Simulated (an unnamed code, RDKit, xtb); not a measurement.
**C3H8OSSi2: which of the isomers drawn lies lowest?**

A sample of isomers of C3H8OSSi2 is drawn. Aim: find which of them has the lowest free energy at 298.15 K, then its properties. The sample is small against all isomers, and the most stable one of this formula need not be in it.

Plan: many cheap relaxations first (GFN2-xTB), then density-functional screening, relaxation at PBE-D3(BJ)/def2-SVP, vibrations (at GFN2-xTB) and a final energy. The numbers are computed, not measured.

## (1) Drawing up candidates

Isomers were taken from a list of plausible structures; this is a sample, not all of them. That gives 10 candidates.

```
label                          SMILES     spin
 c117            C#C[SiH2]C[Si@H](O)S  singlet
 c150  C1[C@@H]2O[SiH2][C@H]1S[SiH2]2  singlet
 c270            C#C[Si@H](O[SiH3])SC  singlet
 c337            COC1=CS[SiH2][SiH2]1  singlet
 c358              C#C[SiH2]OCS[SiH3]  singlet
 c366              C#C[SiH2]S[SiH2]OC  singlet
 c537              C#C[SiH2]O[SiH2]SC  singlet
 c609            C#C[Si@H](O)SC[SiH3]  singlet
 c789           O=C/C=C/[SiH2]S[SiH3]  singlet
 c817            C#C[Si@H](OC)S[SiH3]  singlet
```

Candidates are built by distance geometry, with a force field where one applies, in up to four conformers (letters a to d).

## (2) First filter: tight binding

All 33 starts are relaxed the same way. One of them, c609a (taken from a list of plausible isomers, embedded by distance geometry and MMFF94), in full:

File start.xyz:

```xyz
15
c609a
C     -1.691010     3.127690    -1.654055
C     -1.959872     2.634342    -0.600953
C     -0.314500    -0.383243     0.550223
O     -2.795584     2.985363     2.202402
S     -0.714436     0.875912     1.776289
Si    -2.449364     1.835130     1.060811
Si    -1.329393    -1.952170     0.736662
H     -1.394054     3.550124    -2.576601
H     -3.574200     0.890670     0.877058
H     -2.016609     3.386664     2.602799
H     -0.378040     0.006503    -0.470319
H      0.742931    -0.685376     0.684712
H     -1.168957    -2.557914     2.081916
H     -2.772088    -1.639248     0.470622
H     -0.910679    -2.912314    -0.331096
```

The run is started by

```bash
$ xtb start.xyz --gfn 2 --opt
```

Standard output, cut to the lines that bear on the results:

```text
* xtb version 6.7.1
[...]
          :  # basis functions                  54          :
[...]
          :  # electrons                        40          :
[...]
          :  Hamiltonian                  GFN2-xTB          :
[...]
          :  net charge                          0          :
          :  unpaired electrons                  0          :
[...]
   *** convergence criteria satisfied after 14 iterations ***
[...]
   *** GEOMETRY OPTIMIZATION CONVERGED AFTER 20 ITERATIONS ***
[...]
   *** convergence criteria satisfied after 3 iterations ***
[...]
         ::                     SUMMARY                     ::
         :::::::::::::::::::::::::::::::::::::::::::::::::::::
         :: total energy             -21.258706769102 Eh    ::
         :: gradient norm              0.000741597586 Eh/a0 ::
         :: HOMO-LUMO gap              3.569594475015 eV    ::
         ::.................................................::
         :: SCC energy               -21.537484186919 Eh    ::
         :: -> isotropic ES            0.058460107694 Eh    ::
         :: -> anisotropic ES         -0.000370490271 Eh    ::
         :: -> anisotropic XC          0.012282399159 Eh    ::
         :: -> dispersion             -0.013099549642 Eh    ::
         :: repulsion energy           0.278777417816 Eh    ::
         :: add. restraining           0.000000000000 Eh    ::
         :: total charge              -0.000000000000 e     ::
         :::::::::::::::::::::::::::::::::::::::::::::::::::::
[...]
        20        2.0000           -0.3525222              -9.5926 (HOMO)
        21                         -0.2213420              -6.0230 (LUMO)
[...]
     #   Z          covCN         q      C6AA      α(0)
     1   6          1.910    -0.072    33.081     9.289
     2   6          1.861    -0.113    34.275     9.457
     3   6          3.693    -0.104    22.689     6.816
     4   8          1.576    -0.465    22.211     6.360
     5  16          1.924    -0.371   157.339    21.112
     6  14          3.451     0.561   101.380    19.616
     7  14          3.711     0.452    98.320    18.987
     8   1          0.928     0.079     1.993     2.208
     9   1          0.921    -0.057     4.279     3.235
    10   1          0.809     0.314     0.679     1.294
    11   1          0.925     0.016     2.790     2.612
    12   1          0.925     0.031     2.572     2.508
    13   1          0.919    -0.076     4.802     3.427
    14   1          0.918    -0.094     5.372     3.625
[...]
     #   Z sym  total        # sym  WBO       # sym  WBO       # sym  WBO
 ---------------------------------------------------------------------------
     1   6      3.973 --     2      2.917     8      0.966
     2   6      3.953 --     1      2.917     6      0.910
     3   6      3.946 --     5      1.010    11      0.986    12      0.985
                             7      0.878
     4   8      2.194 --     6      1.195    10      0.881
     5  16      2.112 --     3      1.010     6      0.922
     6  14      3.988 --     4      1.195     5      0.922     2      0.910
                             9      0.865
     7  14      3.602 --    13      0.903    14      0.900    15      0.895
                             3      0.878
     8   1      0.994 --     1      0.966
     9   1      0.997 --     6      0.865
    10   1      0.901 --     4      0.881
[...]
molecular dipole:
                 x           y           z       tot (Debye)
 q only:       -0.274      -0.174      -0.473
   full:        0.026       0.023      -0.732       1.863
molecular quadrupole (traceless):
[...]
          | TOTAL ENERGY              -21.258706769102 Eh   |
          | GRADIENT NORM               0.000741597586 Eh/α |
          | HOMO-LUMO GAP               3.569594475015 eV   |
           -------------------------------------------------
[...]
```

## (3) What the search left

33 of the 33 relaxations converged. 33 distinct structures remain, the lowest 22 here:

```
label  start                    SMILES after     spin  energy (kcal/mol)
c150a  drawn  C1[C@@H]2O[SiH2][C@H]1S[SiH2]2  singlet                0.0
c537d  drawn              C#C[SiH2]O[SiH2]SC  singlet               10.6
c537c  drawn              C#C[SiH2]O[SiH2]SC  singlet               11.1
c537b  drawn              C#C[SiH2]O[SiH2]SC  singlet               11.4
c537a  drawn              C#C[SiH2]O[SiH2]SC  singlet               11.6
c270d  drawn            C#C[Si@H](O[SiH3])SC  singlet               12.4
c270b  drawn            C#C[Si@H](O[SiH3])SC  singlet               12.4
c270c  drawn            C#C[Si@H](O[SiH3])SC  singlet               12.4
c270a  drawn            C#C[Si@H](O[SiH3])SC  singlet               12.7
c366d  drawn              C#C[SiH2]S[SiH2]OC  singlet               30.3
c366a  drawn              C#C[SiH2]S[SiH2]OC  singlet               30.7
c366b  drawn              C#C[SiH2]S[SiH2]OC  singlet               30.7
c366c  drawn              C#C[SiH2]S[SiH2]OC  singlet               30.8
c817c  drawn            C#C[Si@H](OC)S[SiH3]  singlet               31.9
c817a  drawn            C#C[Si@H](OC)S[SiH3]  singlet               32.4
c817d  drawn            C#C[Si@H](OC)S[SiH3]  singlet               32.7
c817b  drawn            C#C[Si@H](OC)S[SiH3]  singlet               32.7
c358c  drawn              C#C[SiH2]OCS[SiH3]  singlet               43.9
c358a  drawn              C#C[SiH2]OCS[SiH3]  singlet               44.7
c358b  drawn              C#C[SiH2]OCS[SiH3]  singlet               44.7
c789a  drawn           O=C/C=C/[SiH2]S[SiH3]  singlet               47.6
c789c  drawn           O=C/C=C/[SiH2]S[SiH3]  singlet               48.2
```

## (4) Single points on the low minima

A choice of the minima (the low ones first, few conformers of a pattern, up to a cap) and the lowest that fell apart get a single point at r2SCAN-D4/def2-SVP on the tight-binding geometry, and one at HF/STO-3G for comparison. The lowest singlets are also tried as triplets at the same geometry (label ending in t). Within 30 kcal/mol but not screened, among others: c537b, c537a, c270c, c270a. The first, c150a:

File input.yaml:

```yaml
crystal:
  periodic: [false, false, false]
  atoms:
    - {symbol: C, position_ang: [0.863975, -0.715309, -0.740000]}
    - {symbol: C, position_ang: [2.195361, -0.742072, -0.003733]}
    - {symbol: C, position_ang: [0.058076, 0.236718, 0.122137]}
    - {symbol: O, position_ang: [1.908076, -1.055019, 1.359090]}
    - {symbol: S, position_ang: [0.850224, 1.896366, -0.032773]}
    - {symbol: Si, position_ang: [0.457804, -0.482765, 1.851054]}
    - {symbol: Si, position_ang: [2.819011, 1.064901, -0.073784]}
    - {symbol: H, position_ang: [0.975666, -0.372340, -1.770884]}
    - {symbol: H, position_ang: [0.401519, -1.706536, -0.739584]}
    - {symbol: H, position_ang: [2.882177, -1.503672, -0.375200]}
    - {symbol: H, position_ang: [0.620944, 0.551597, 2.860801]}
    - {symbol: H, position_ang: [-0.415026, -1.597346, 2.199148]}
    - {symbol: H, position_ang: [-0.974392, 0.357411, -0.188098]}
    - {symbol: H, position_ang: [3.596537, 1.392079, 1.111015]}
    - {symbol: H, position_ang: [3.465709, 1.358542, -1.346474]}
basis:
  gaussian:
    orbitals: def2-SVP
hamiltonian:
  xc: r2scan
  dispersion: d4
scf:
  lower_state_search: "off"
```

The run is started by

```bash
$ dft run input.yaml --threads 4 --pin off --max-ram 7830MiB --events-out events.jsonl --progress --plain --runs-dir runs
```

Standard output, cut to the lines that bear on the results:

```text
Warning: RAYON_NUM_THREADS=4 ignored (pool sized by the plan → 4); use --threads N
Functional definition: r2SCAN
  name "r2SCAN"
[...]
1678 factors; their error is unknown
[...]
mean field -31862.77667424 eV, -1170.9354454128 hartree, gradient 2.7e-6 eV, S^2 0.000000; 0 other end points of the search recorded, 0 dependent functions left out
reference -31862.77668578 eV, -1170.9354458367 hartree; 39, 39 occupied and 111, 111 virtual orbitals, 1678 factors
Total energy: -31862.91031426 eV, -1170.9403565926 hartree
Checks for a lower state left out: stability, starts, cluster_reference, orbital_swaps, neighbouring_geometries, increment
```

Run time: 2.9 s. Hardware: 4 threads of Arm Neoverse V1, shared host; peak memory 0.22 GiB.

Relative energies in kcal/mol, each column from its lowest structure that stays in one piece:

```
 label                          SMILES     spin  GFN2-xTB  HF/STO-3G  r2SCAN-D4/def2-SVP
 c150a  C1[C@@H]2O[SiH2][C@H]1S[SiH2]2  singlet       0.0        0.0                 0.0
 c537d              C#C[SiH2]O[SiH2]SC  singlet      10.6       55.2                 8.4
 c270b            C#C[Si@H](O[SiH3])SC  singlet      12.4       53.5                 9.3
 c270d            C#C[Si@H](O[SiH3])SC  singlet      12.4       54.1                 9.4
 c537c              C#C[SiH2]O[SiH2]SC  singlet      11.1       54.4                10.9
c150at  C1[C@@H]2O[SiH2][C@H]1S[SiH2]2  triplet         –          –               108.0
c270bt            C#C[Si@H](O[SiH3])SC  triplet         –          –               122.0
c537dt              C#C[SiH2]O[SiH2]SC  triplet         –          –               122.1
```

## (5) Refinement at PBE-D3(BJ)/def2-SVP

3 candidates are relaxed at PBE-D3(BJ)/def2-SVP (chosen among the lowest in one piece). The first, c150a:

input.yaml: that of step 4 with these lines changed.

```diff
@@ -19,8 +19,5 @@
 basis:
-  gaussian:
-    orbitals: def2-SVP
-hamiltonian:
-  xc: r2scan
-  dispersion: d4
-scf:
-  lower_state_search: "off"
+  gaussian: {orbitals: def2-SVP}
+hamiltonian: {xc: pbe, dispersion: d3bj}
+scf: {lower_state_search: off}
+relax: {f_tol: 0.006}
```

The run is started by

```bash
$ dft run input.yaml --threads 4 --pin off --max-ram 7830MiB --events-out events.jsonl --progress --plain --runs-dir runs
```

Standard output, cut to the lines that bear on the results:

```text
Warning: RAYON_NUM_THREADS=4 ignored (pool sized by the plan → 4); use --threads N
[...]
Functional definition: PBE
  name "PBE"
[...]
1678 factors; their error is unknown
[...]
mean field -31848.27920036 eV, -1170.4026730742 hartree, gradient 2.7e-6 eV, S^2 0.000000; 0 other end points of the search recorded, 0 dependent functions left out
[...]
reference -31848.27923998 eV, -1170.4026745302 hartree; 39, 39 occupied and 111, 111 virtual orbitals, 1678 factors
relax step   1: F+E_penalty+E_count = -31848.81596006 eV  Δ(F+E_penalty+E_count) = +0.000e0 eV  max|allowed force component| = 1.854e0 eV/Å  Δτ_max = 0.0000 Å  (20 SCF iters, accepted)
[...]
relax step   7: F+E_penalty+E_count = -31849.12816942 eV  Δ(F+E_penalty+E_count) = -1.497e-4 eV  max|allowed force component| = 6.777e-3 eV/Å  Δτ_max = 0.0130 Å  (22 SCF iters, accepted)
[...]
Atom 6 at     2.852968     1.059727    -0.118219 Å, force    -0.003050     0.000219     0.000720 eV/Å
Atom 7 at     0.962820    -0.387824    -1.787991 Å, force    -0.000642    -0.001324     0.001574 eV/Å
Atom 8 at     0.404735    -1.741240    -0.734747 Å, force     0.000734     0.001711    -0.001417 eV/Å
Atom 9 at     2.912112    -1.534496    -0.388665 Å, force    -0.000301    -0.000296    -0.000373 eV/Å
Atom 10 at     0.445554     0.517410     2.959640 Å, force     0.000218    -0.000847     0.000219 eV/Å
Atom 11 at    -0.467901    -1.652080     2.245243 Å, force    -0.000789    -0.001088     0.000103 eV/Å
Atom 12 at    -1.010023     0.381572    -0.222892 Å, force    -0.000470     0.000065    -0.000860 eV/Å
Atom 13 at     3.762125     1.430958     1.016908 Å, force    -0.000051     0.000228     0.000100 eV/Å
Atom 14 at     3.513909     1.421706    -1.423584 Å, force    -0.000288    -0.000119    -0.000612 eV/Å
Dipole moment:    -0.111796    -0.244741    -0.259729 e Å
Checks for a lower state left out: stability, starts, cluster_reference, orbital_swaps, neighbouring_geometries, increment
```

Run time: 14 s. Hardware: 4 threads of Arm Neoverse V1, shared host; peak memory 0.22 GiB.

Energy change by step (eV): 0.0000, -0.2608, -0.3049, -0.3100, -0.3116, -0.3121, -0.3122, -0.3122.

After the run. Bond lengths: C1–C2 1.541 Å, C1–C3 1.539 Å, C2–O4 1.444 Å, C3–S5 1.882 Å, C3–Si6 1.909 Å, O4–Si6 1.713 Å, C2–Si7 1.930 Å, S5–Si7 2.182 Å, C1–H8 1.111 Å, C1–H9 1.114 Å, C2–H10 1.109 Å, Si6–H11 1.498 Å, Si6–H12 1.508 Å, C3–H13 1.105 Å, Si7–H14 1.501 Å, Si7–H15 1.507 Å. Some angles: C1–C2–O4 107.6°, C1–C2–Si7 103.8°, O4–C2–Si7 107.3°, C2–C1–C3 103.0°, C1–C3–S5 108.4°, C1–C3–Si6 99.0°, S5–C3–Si6 106.5°, C2–O4–Si6 111.2°, C3–S5–Si7 92.5°, C3–Si6–O4 93.2°.

## (6) The relaxed candidates

```
label     spin  r2SCAN-D4/def2-SVP (kcal/mol)  PBE-D3(BJ)/def2-SVP, relaxed (kcal/mol)  time
c150a  singlet                            0.0                                      0.0  14 s
c537d  singlet                            8.4                                     11.6  68 s
c270b  singlet                            9.3                                     13.9  69 s
```

c150a: Bond lengths: C1–C2 1.541 Å, C1–C3 1.539 Å, C2–O4 1.444 Å, C3–S5 1.882 Å, C3–Si6 1.909 Å, O4–Si6 1.713 Å, C2–Si7 1.930 Å, S5–Si7 2.182 Å, C1–H8 1.111 Å, C1–H9 1.114 Å, C2–H10 1.109 Å, Si6–H11 1.498 Å, Si6–H12 1.508 Å, C3–H13 1.105 Å, Si7–H14 1.501 Å, Si7–H15 1.507 Å. Some angles: C1–C2–O4 107.6°, C1–C2–Si7 103.8°, O4–C2–Si7 107.3°, C2–C1–C3 103.0°, C1–C3–S5 108.4°, C1–C3–Si6 99.0°, S5–C3–Si6 106.5°, C2–O4–Si6 111.2°, C3–S5–Si7 92.5°, C3–Si6–O4 93.2°.

c537d: Bond lengths: C1–C2 1.229 Å, C3–S5 1.841 Å, C2–Si6 1.842 Å, O4–Si6 1.676 Å, O4–Si7 1.681 Å, S5–Si7 2.144 Å, C1–H8 1.083 Å, Si6–H9 1.501 Å, Si6–H10 1.497 Å, Si7–H11 1.500 Å, Si7–H12 1.501 Å, C3–H13 1.106 Å, C3–H14 1.107 Å, C3–H15 1.107 Å. Some angles: C1–C2–Si6 179.3°, C3–S5–Si7 100.8°, C2–Si6–O4 110.5°, Si6–O4–Si7 135.6°, O4–Si7–S5 113.3°, C2–C1–H8 179.6°, S5–C3–H13 106.3°, S5–C3–H14 111.1°, S5–C3–H15 110.8°, C2–Si6–H9 108.6°.

c270b: Bond lengths: C1–C2 1.230 Å, C3–S5 1.838 Å, C2–Si6 1.842 Å, O4–Si6 1.667 Å, S5–Si6 2.153 Å, O4–Si7 1.687 Å, C1–H8 1.083 Å, Si6–H9 1.496 Å, Si7–H10 1.500 Å, Si7–H11 1.504 Å, Si7–H12 1.502 Å, C3–H13 1.107 Å, C3–H14 1.106 Å, C3–H15 1.107 Å. Some angles: C1–C2–Si6 178.8°, C3–S5–Si6 101.3°, C2–Si6–O4 111.3°, C2–Si6–S5 108.5°, O4–Si6–S5 106.7°, Si6–O4–Si7 135.3°, C2–C1–H8 179.4°, S5–C3–H13 111.0°, S5–C3–H14 106.1°, S5–C3–H15 111.5°.

## (7) Are they minima? Harmonic frequencies

The lowest few in one piece go on as finalists. In this search the thermal terms come from GFN2-xTB at its own nearest minimum. The first, c150a:

File start.xyz:

```xyz
15
c150a
C      0.866753    -0.727493    -0.734143
C      2.220290    -0.760149     0.002008
C      0.033568     0.248549     0.116172
O      1.952355    -1.029919     1.394684
S      0.863427     1.936462     0.064666
Si     0.392967    -0.480625     1.843636
Si     2.852968     1.059727    -0.118219
H      0.962820    -0.387824    -1.787991
H      0.404735    -1.741240    -0.734747
H      2.912112    -1.534496    -0.388665
H      0.445554     0.517410     2.959640
H     -0.467901    -1.652080     2.245243
H     -1.010023     0.381572    -0.222892
H      3.762125     1.430958     1.016908
H      3.513909     1.421706    -1.423584
```

The run is started by

```bash
$ xtb start.xyz --gfn 2 --ohess tight
```

Standard output, cut to the lines that bear on the results:

```text
* xtb version 6.7.1
[...]
          :  # basis functions                  54          :
[...]
          :  # electrons                        40          :
[...]
          :  Hamiltonian                  GFN2-xTB          :
[...]
          :  net charge                          0          :
          :  unpaired electrons                  0          :
[...]
   *** convergence criteria satisfied after 15 iterations ***
[...]
   *** GEOMETRY OPTIMIZATION CONVERGED AFTER 10 ITERATIONS ***
[...]
   *** convergence criteria satisfied after 3 iterations ***
[...]
         ::                     SUMMARY                     ::
         :::::::::::::::::::::::::::::::::::::::::::::::::::::
         :: total energy             -21.344600072970 Eh    ::
         :: gradient norm              0.000336568167 Eh/a0 ::
         :: HOMO-LUMO gap              3.931940428023 eV    ::
         ::.................................................::
         :: SCC energy               -21.534807960167 Eh    ::
         :: -> isotropic ES            0.055521857619 Eh    ::
         :: -> anisotropic ES          0.001267397151 Eh    ::
         :: -> anisotropic XC         -0.000388706665 Eh    ::
         :: -> dispersion             -0.015058711742 Eh    ::
         :: repulsion energy           0.190207887197 Eh    ::
         :: add. restraining           0.000000000000 Eh    ::
         :: total charge               0.000000000000 e     ::
         :::::::::::::::::::::::::::::::::::::::::::::::::::::
[...]
        20        2.0000           -0.3614399              -9.8353 (HOMO)
        21                         -0.2169440              -5.9033 (LUMO)
[...]
molecular dipole:
                 x           y           z       tot (Debye)
 q only:        0.282      -0.150       0.190
   full:        0.390      -0.762      -0.137       2.204
molecular quadrupole (traceless):
[...]
          | TOTAL ENERGY              -21.344600072977 Eh   |
          | TOTAL ENTHALPY            -21.234187807165 Eh   |
          | TOTAL FREE ENERGY         -21.275035960497 Eh   |
          | GRADIENT NORM               0.000336571451 Eh/α |
[...]
```

## (8) Thermal terms of the finalists

As xtb prints them, at 298.15 K, with its own treatment of low modes:

```
label                          SMILES     spin  lowest mode (cm⁻¹)  zero-point (kcal/mol)  G − E (kcal/mol)
c150a  C1[C@@H]2O[SiH2][C@H]1S[SiH2]2  singlet                 119                   63.8              43.7
c537d              C#C[SiH2]O[SiH2]SC  singlet                  9i                   59.3              35.2
c270b            C#C[Si@H](O[SiH3])SC  singlet                  4i                   59.0              34.1
```

c537d, c270b keep an imaginary mode, a small one that points to a nearly free motion; the harmonic terms are rough for it.

## (9) The final energy

Each finalist gets a single point at CCSD(T)/def2-SVP + MP2/def2-TZVPP - MP2/def2-SVP.

c150a, CCSD(T)/def2-SVP:

File input.yaml:

```yaml
crystal:
  periodic: [false, false, false]
  atoms:
    - symbol: C
      position_ang: [0.866753, -0.727493, -0.734143]
    - symbol: C
      position_ang: [2.220290, -0.760149, 0.002008]
    - symbol: C
      position_ang: [0.033568, 0.248549, 0.116172]
    - symbol: O
      position_ang: [1.952355, -1.029919, 1.394684]
    - symbol: S
      position_ang: [0.863427, 1.936462, 0.064666]
    - symbol: Si
      position_ang: [0.392967, -0.480625, 1.843636]
    - symbol: Si
      position_ang: [2.852968, 1.059727, -0.118219]
    - symbol: H
      position_ang: [0.962820, -0.387824, -1.787991]
    - symbol: H
      position_ang: [0.404735, -1.741240, -0.734747]
    - symbol: H
      position_ang: [2.912112, -1.534496, -0.388665]
    - symbol: H
      position_ang: [0.445554, 0.517410, 2.959640]
    - symbol: H
      position_ang: [-0.467901, -1.652080, 2.245243]
    - symbol: H
      position_ang: [-1.010023, 0.381572, -0.222892]
    - symbol: H
      position_ang: [3.762125, 1.430958, 1.016908]
    - symbol: H
      position_ang: [3.513909, 1.421706, -1.423584]
basis:
  gaussian:
    orbitals: def2-SVP
correlation:
  method: ccsd_t
  frozen_orbitals: {Si: 5, H: 0, O: 1, C: 1, S: 5}
```

The run is started by

```bash
$ dft run input.yaml --threads 4 --pin off --max-ram 7830MiB --events-out events.jsonl --progress --plain --runs-dir runs
```

Standard output, cut to the lines that bear on the results:

```text
Warning: RAYON_NUM_THREADS=4 ignored (pool sized by the plan → 4); use --threads N
Functional definition: HF
  name "HF"
[...]
1473 factors; integrals over basis functions are off by at most 1.2e-3 eV
[...]
mean field -31785.77798406 eV, -1168.1057957401 hartree, gradient 2.0e-6 eV, S^2 0.000000; 0 other end points of the search recorded, 0 dependent functions left out
19 core orbitals not correlated: weight in the atoms' cores, before any rotation towards them, 1.000 or more for the frozen orbitals, at most 0.000 for the correlated occupied ones
reference -31785.77798406 eV, -1168.1057957401 hartree; 20, 20 occupied and 111, 111 virtual orbitals, 1473 factors
second order -24.91715509 eV of doubles, -0.00000000 eV of singles
cycle   1  -25.91739129 eV  change    -1.0e0 eV  update   1.3e-1
[...]
cycle   9  -26.83547734 eV  change   -3.9e-5 eV  update   4.0e-5
perturbative correction -0.92772142 eV, -0.0340931334 hartree
Total energy: -31813.54118282 eV, -1169.1260744760 hartree
```

Wall time 30 s (4 threads of Arm Neoverse V1, shared host); peak memory 1.2 GiB.

(Part 1 of 2 ends here.)
